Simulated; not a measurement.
# CAgBrO: the cost of one run

Computed with an electronic-structure code (the levels named in each step, unless a step's input says otherwise).

### Step 1. The system as given

Bond lengths: O1–C2 1.130 Å, C2–Ag3 1.964 Å, Ag3–Br4 2.308 Å. Angles: O1–C2–Ag3 180.0°, C2–Ag3–Br4 180.0°.

Coordinates:

```xyz
4

O     0.0000    0.0000   -2.4060
C     0.0000    0.0000   -1.2764
Ag    0.0000    0.0000    0.6872
Br    0.0000    0.0000    2.9952
```

### Step 2. A rough first relaxation, PBE-D4/def2-SVP

Contents of input.yaml:

```yaml
crystal:
  periodic: [false, false, false]
  atoms:
    - { symbol: O, position_ang: [0.0, 0.0, -2.40603] }
    - { symbol: C, position_ang: [0.0, 0.0, -1.27638] }
    - { symbol: Ag, position_ang: [0.0, 0.0, 0.68721] }
    - { symbol: Br, position_ang: [0.0, 0.0, 2.99519] }
basis:
  gaussian: { orbitals: def2-SVP }
hamiltonian:
  xc: pbe
  dispersion: d4
relax:
  f_tol: 0.03
  max_steps: 200
```

Started as:

```sh
$ dft run input.yaml --threads 2 --pin off --max-ram 5120MiB --backend cpu --events-out ev --progress --plain --runs-dir out
```

**Question.** How long does this run take on 2 threads of Arm Neoverse V2, shared host, and how much memory does it need?

About 7.8 s, with a peak of 0.13 GiB.
